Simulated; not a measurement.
# ZrTi5N6: a trial structure relaxed

Aim: relax a trial structure of ZrTi5N6 and see where it ends.

Method: DFT PBE, scalar-relativistic, plane waves, PAW.

## (1) Starting point

It takes space group P4/mmm (No. 123, tetragonal). The conventional cell has a = 3.282 Å, b = 3.282 Å, c = 13.923 Å, α = 90.00°, β = 90.00°, γ = 90.00°. Around Zr (site symmetry 4/mmm) lie 6 N at 2.32 Å. Ti (site symmetry 4mm) is surrounded by 6 N at 2.32 Å. Ti (site symmetry 4/mmm) has 6 N at 2.32 Å as nearest neighbours. N (site symmetry 4/mmm) has 6 Ti at 2.32 Å as nearest neighbours. N (site symmetry 4mm) has 6 Ti at 2.32 Å as nearest neighbours. N (site symmetry 4mm) is surrounded by 5 Ti at 2.32 Å and 1 Zr at 2.32 Å. N (site symmetry 4/mmm) has 4 Zr at 2.32 Å and 2 Ti at 2.32 Å as nearest neighbours.

Structure file:

```
Zr Ti N
1.0
     3.28171    0.00000    0.00000
     0.00000    3.28171    0.00000
     0.00000    0.00000   13.92310
Zr Ti N
1 5 6
Direct
  0.00000 0.00000 0.50000
  0.00000 0.00000 0.83333
  0.50000 0.50000 0.00000
  0.00000 0.00000 0.16667
  0.50000 0.50000 0.33333
  0.50000 0.50000 0.66667
  0.00000 0.00000 0.00000
  0.50000 0.50000 0.16667
  0.00000 0.00000 0.33333
  0.50000 0.50000 0.50000
  0.00000 0.00000 0.66667
  0.50000 0.50000 0.83333
```

The start is an ordering of an alloy on its end members' structure types: elements ordered on the sites of the TiN type, Ti/Zr on Ti (P4/mmm, No. 123).

## (2) Probe: one point on a coarse mesh

File input.yaml:

```yaml
crystal:
  lattice:
    - [3.28170692, 0.0, 0.0]
    - [0.0, 3.28170692, 0.0]
    - [0.0, 0.0, 13.92310331]
  atoms:
    - { symbol: Zr, position: [0.0, 0.0, 0.5] }
    - { symbol: Ti, position: [0.0, 0.0, 0.83333333], spin: 1.0 }
    - { symbol: Ti, position: [0.5, 0.5, 0.0], spin: 1.0 }
    - { symbol: Ti, position: [0.0, 0.0, 0.16666667], spin: 1.0 }
    - { symbol: Ti, position: [0.5, 0.5, 0.33333333], spin: 1.0 }
    - { symbol: Ti, position: [0.5, 0.5, 0.66666667], spin: 1.0 }
    - { symbol: "N", position: [0.0, 0.0, 0.0] }
    - { symbol: "N", position: [0.5, 0.5, 0.16666667] }
    - { symbol: "N", position: [0.0, 0.0, 0.33333333] }
    - { symbol: "N", position: [0.5, 0.5, 0.5] }
    - { symbol: "N", position: [0.0, 0.0, 0.66666667] }
    - { symbol: "N", position: [0.5, 0.5, 0.83333333] }
basis:
  ecutwfc: 420
kpoints:
  mp_grid: { grid: [6, 6, 2] }
hamiltonian:
  xc: pbe
scf:
  occupations: { method: gaussian, width: 0.1 }
  lower_state_search: "off"
output:
  forces: true
  stress: true
  eigenvalues: true
  populations: true
magnetization:
  spin_polarized: true
```

The run is started by

```sh
$ dft run input.yaml --threads 1 --pin off --max-ram 2560MiB --backend cpu --events-out ev --progress --plain --runs-dir out
```

The session goes on with these runs: a loose first relaxation; full relaxation.

Q: Predict the outcome of this session. Wanted: conventional cell; volume; energy over the elements; gap on the mesh.

The runs gave:

```
                                                              quantity                                                                       value
                                symmetry at the end (tolerance 0.05 Å)                                                space group P4/mmm (No. 123)
                                                     conventional cell  a = 3.060 Å, b = 3.060 Å, c = 12.937 Å, α = 90.00°, β = 90.00°, γ = 90.00°
                                                                volume                                                               10.09 Å³/atom
energy over the elements (uncorrected; H, N, O, F and Cl as molecules)                                                               -1.68 eV/atom
                                                       gap on the mesh                                                                none (metal)
```

In words: The space group P4/mmm (No. 123) is kept, and the volume per atom shrinks by 19.2 % from the first guess. It lies below the elements, which doesn't yet make it stable: competing phases were not computed in this session. No finished test with a distortion of lower symmetry is shown, so the end may be a saddle point. Other magnetic orders were not searched.

Wall-clock times with 12 atoms in the input, where recorded: PBE single point, 34 s; PBE cell relaxation (2 runs), 2 to 2.3 min each. They ran on one thread of Intel Xeon 6975P-C (Granite Rapids). This isn't a like-for-like benchmark. The hosts were shared with other jobs. The program was a development build.
